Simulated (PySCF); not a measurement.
# C4H8GeO: runs on many settings

Which settings matter for C4H8GeO (`C=C1C[C@H]1[O][GeH3]`), and how do bad ones show?

The runs use PySCF 2.14.0, with density-fitted response routines of our own; the level of theory stands in each step. All values are computed, except where a source is named. Atoms count from 0, in the outputs and in this text.

### Step 1. Starting geometry

14 atoms, charge 0, multiplicity 1; geometry from: GFN2-xTB.

Bonds of the start (Å): C0–C1 1.31, C1–C2 1.47, C2–C3 1.52, C3–O4 1.39, O4–Ge5 1.75, C3–C1 1.46, C0–H6 1.08, C0–H7 1.08, C2–H8 1.08, C2–H9 1.08, C3–H10 1.09, Ge5–H11 1.49, Ge5–H12 1.50, Ge5–H13 1.50.

### Step 2. Nuclear shieldings: PBE0/pcSseg-1

The job: settings as JSON, then the geometry in Å.

```
{"job": {"kind": "nmr", "xc": "PBE0", "basis": "pcSseg-1"}, "charge": 0, "multiplicity": 1}
C     -1.373398     1.495388     0.336644
C     -1.057828     0.248600     0.583484
C     -1.184478    -1.174060     0.248355
C     -0.181828    -0.693666     1.282131
O      1.186016    -0.746030     1.030008
Ge     2.036965     0.097761    -0.245627
H     -2.120012     1.760179    -0.395773
H     -0.916418     2.308212     0.879841
H     -2.045727    -1.727905     0.593922
H     -0.803960    -1.505038    -0.709369
H     -0.378284    -0.933421     2.323489
H      3.401049    -0.456119    -0.031430
H      1.473391    -0.258419    -1.594431
H      1.963834     1.584045    -0.043385
```

Level: GIAO PBE0/pcSseg-1 NMR shielding, non-relativistic, gas phase.

Launch:

```console
OMP_NUM_THREADS=1 python probes_run.py task.json out
```

One launch serves the whole session: the jobs run in the order shown.

Output:

```text
coarse grid: 53096 points
cycle   1  E = -2308.4779149600  dE =  2.690e-01  |g| = 1.080e+00  |ddm| = 3.553e+00
cycle   2  E = -2308.2865260911  dE =  1.914e-01  |g| = 1.456e+00  |ddm| = 1.659e+00
cycle   3  E = -2308.5895595470  dE = -3.030e-01  |g| = 2.860e-01  |ddm| = 1.288e+00
cycle   4  E = -2308.6039827708  dE = -1.442e-02  |g| = 6.733e-02  |ddm| = 2.649e-01
cycle   5  E = -2308.6046218865  dE = -6.391e-04  |g| = 8.895e-03  |ddm| = 6.260e-02
cycle   6  E = -2308.6046326027  dE = -1.072e-05  |g| = 5.301e-03  |ddm| = 1.372e-02
cycle   7  E = -2308.6046395745  dE = -6.972e-06  |g| = 1.016e-03  |ddm| = 5.324e-03
final grid: 112056 points
cycle   8  E = -2308.6047143110  dE =  3.697e-07  |g| = 1.663e-03  |ddm| = 2.765e-03
cycle   9  E = -2308.6047129505  dE =  1.361e-06  |g| = 2.897e-03  |ddm| = 3.394e-03
cycle  10  E = -2308.6047149674  dE = -2.017e-06  |g| = 1.359e-04  |ddm| = 2.184e-03
cycle  11  E = -2308.6047149708  dE = -3.452e-09  |g| = 1.669e-05  |ddm| = 1.381e-04
cycle  12  E = -2308.6047149709  dE = -4.547e-11  |g| = 3.326e-06  |ddm| = 1.701e-05
converged SCF energy = -2308.6047149709

GIAO shielding tensors (ppm)
atom      isotropic    diamagn.    paramagn.     s11        s22        s33       span
  0 C       70.099     256.531    -186.432    -32.284     74.054    168.528    200.812
  1 C       43.415     265.216    -221.801    -50.547    -16.781    197.573    248.121
  2 C      173.039     253.468     -80.429    150.123    158.573    210.421     60.298
  3 C      132.506     243.324    -110.817     85.494    107.483    204.542    119.048
  4 O      328.915     400.992     -72.077    299.731    327.477    359.538     59.807
  5 Ge    1437.348    2757.085   -1319.737   1316.741   1361.534   1633.767    317.026
  6 H       25.657      30.386      -4.729     23.304     24.082     29.585      6.281
  7 H       25.467      31.372      -5.905     22.615     24.038     29.749      7.134
  8 H       30.395      30.056       0.339     25.459     26.036     39.689     14.230
  9 H       30.418      31.539      -1.121     24.961     29.666     36.628     11.667
 10 H       27.426      29.952      -2.526     21.462     25.882     34.934     13.472
 11 H       27.369      28.902      -1.533     20.245     22.755     39.107     18.861
 12 H       27.206      29.965      -2.758     20.142     24.016     37.462     17.320
 13 H       26.963      30.089      -3.126     20.127     23.178     37.583     17.456
```

Run time: 20 s. Hardware: 1 thread of AMD EPYC 7B13, shared host; peak memory 0.86 GiB.

The references, computed at this level on geometries of the same kind, shield at (ppm): ¹H TMS 31.72, ¹³C TMS 186.9, ¹⁷O H2O 336.1, ⁷³Ge GeMe4 1331. Their shielding less the atom's gives the shift. The references are single molecules in the gas phase, so shifts against H2O, NH3, PH3, H3PO4 or CFCl3 are not on the usual liquid scales and can be off by tens of ppm. Atoms listed in one row are averaged.

```
        atoms                               environment  σ (ppm)  δ (ppm)
           C1           fully substituted alkene carbon     43.4    143.5
           C0                      terminal =CH2 carbon     70.1    116.8
           C3                three-membered-ring carbon    132.5     54.4
           C2                three-membered-ring carbon    173.0     13.9
           H7        hydrogen on a terminal =CH2 carbon    25.47     6.25
           H6        hydrogen on a terminal =CH2 carbon    25.66     6.06
H11, H12, H13       hydrogen on a germanium bonded to O    27.18     4.54
          H10  hydrogen on a three-membered-ring carbon    27.43     4.29
           H8  hydrogen on a three-membered-ring carbon    30.39     1.32
           H9  hydrogen on a three-membered-ring carbon    30.42     1.30
           O4                    oxygen bonded to C, Ge    328.9      7.2
          Ge5                germanium bonded to O, 3 H     1437     -106
```

The run also stored atomic charges by several schemes (e):

```
atoms  Mulliken    IAO  Hirshfeld  ESP fit
   C0     -0.10  -0.32      -0.10    -0.58
   C1     -0.31  -0.03      -0.02     0.17
   C2     -0.17  -0.33      -0.10    -0.40
   C3      0.17   0.07       0.02     0.10
   O4     -0.70  -0.60      -0.24    -0.40
  Ge5      0.53   0.73       0.38     0.43
```

Mayer bond orders: C0–C1 2.05, C1–C2 0.92, C2–C3 0.94, C3–O4 0.93, O4–Ge5 0.81, C3–C1 0.92.

Ring of atoms C1, C2, C3: NICS(0) -26.6, NICS(1) -7.8, NICS(1)zz -19.1 ppm (means of both faces). The ring holds saturated atoms, so no π current runs round it: these values come from its σ bonds, any local π bonds and neighbouring rings, and say nothing of aromaticity.

In rings of three or four atoms NICS is ruled by the nearby σ bonds, so it says little on aromaticity.

### Step 3. Ultraviolet spectrum: PBE0/def2-SVPD

Settings changed since step 2:

```diff
@@ -1,2 +1,2 @@
-{"job": {"kind": "nmr", "xc": "PBE0", "basis": "pcSseg-1"}, "charge": 0, "multiplicity": 1}
+{"job": {"kind": "uv", "xc": "PBE0", "basis": "def2-SVPD", "nstates": 6, "ntriplets": 2}, "charge": 0, "multiplicity": 1}
 C     -1.373398     1.495388     0.336644
```

Level: TDDFT PBE0/def2-SVPD, vertical, gas phase, core orbitals frozen in the response.

Output:

```text
coarse grid: 53096 points
cycle   1  E = -2308.3381537635  dE =  2.869e-01  |g| = 7.402e-01  |ddm| = 5.732e+00
cycle   2  E = -2308.1639965944  dE =  1.742e-01  |g| = 1.209e+00  |ddm| = 2.494e+00
cycle   3  E = -2308.4297983846  dE = -2.658e-01  |g| = 1.679e-01  |ddm| = 1.609e+00
cycle   4  E = -2308.4352453739  dE = -5.447e-03  |g| = 3.848e-02  |ddm| = 3.460e-01
cycle   5  E = -2308.4355256904  dE = -2.803e-04  |g| = 9.377e-03  |ddm| = 8.209e-02
cycle   6  E = -2308.4355439102  dE = -1.822e-05  |g| = 4.280e-03  |ddm| = 2.319e-02
cycle   7  E = -2308.4355483369  dE = -4.427e-06  |g| = 8.493e-04  |ddm| = 7.648e-03
final grid: 112056 points
cycle   8  E = -2308.4356162018  dE =  1.704e-07  |g| = 1.293e-03  |ddm| = 1.192e-02
cycle   9  E = -2308.4356154697  dE =  7.322e-07  |g| = 2.140e-03  |ddm| = 5.722e-03
cycle  10  E = -2308.4356166097  dE = -1.140e-06  |g| = 1.654e-04  |ddm| = 3.396e-03
cycle  11  E = -2308.4356166163  dE = -6.651e-09  |g| = 9.193e-06  |ddm| = 3.079e-04
cycle  12  E = -2308.4356166164  dE = -2.319e-11  |g| = 3.969e-06  |ddm| = 4.149e-05
converged SCF energy = -2308.4356166164

Static polarisability (au): isotropic 78.656, principal 67.057 80.482 88.431

Singlet excitations
state   eV       nm        f      main configurations
  1   5.3414    232.1   0.00781   H->L 0.94
  2   6.0015    206.6   0.00357   H-2->L 0.62, H-1->L 0.31
  3   6.3654    194.8   0.00156   H->L+1 0.87, H->L+2 0.08
  4   6.7348    184.1   0.00248   H->L+2 0.88, H->L+1 0.09
  5   6.9341    178.8   0.21148   H-1->L 0.55, H-2->L 0.29
  6   7.1886    172.5   0.03741   H-1->L+1 0.66, H-2->L+1 0.26

Triplet excitations (Tamm-Dancoff, eV): 4.2738 5.0146
```

It took 29 s on 1 thread of AMD EPYC 7B13, shared host; peak memory 0.85 GiB.

Frontier orbitals and where they lie:

```
orbital     eV                         atoms
 HOMO−3  -9.57   Ge5 31 %, H11 23 %, O4 12 %
 HOMO−2  -8.04     O4 28 %, C1 20 %, C2 14 %
 HOMO−1  -7.85      C1 32 %, C0 29 %, C3 8 %
   HOMO  -7.23     O4 40 %, C3 16 %, C2 13 %
   LUMO  -0.44      C0 26 %, C1 22 %, O4 7 %
 LUMO+1   0.42  Ge5 39 %, H12 10 %, H13 10 %
 LUMO+2   0.55  Ge5 45 %, H12 11 %, H13 10 %
```

With each of the 6 states as a Gaussian band of 0.4 eV half-width at 1/e, the curve within the window shown has maxima at 232 nm (ε 330), 179 nm (ε 9,700) L/(mol cm). Beyond the last state computed it falls off for lack of states. The curve at chosen wavelengths:

(nm, ε (L/mol/cm)): (166, 2119), (170, 4898), (174, 8044), (177, 9497), (181, 9218), (185, 6904), (189, 4124), (193, 2054), (196, 1131), (200, 520), (204, 295), (208, 224), (212, 206), (215, 211), (219, 236), (223, 274), (227, 310), (231, 326), (234, 321), (238, 291), (242, 242), (246, 186), (250, 132), (253, 98), (257, 63), (261, 38)

Ground-state properties from the same run:

```
           property  computed
  dipole moment (D)      1.10
polarisability (Å³)     11.66
 HOMO–LUMO gap (eV)      6.79
      −ε(HOMO) (eV)      7.23
```

(Part 1 of 2 ends here.)
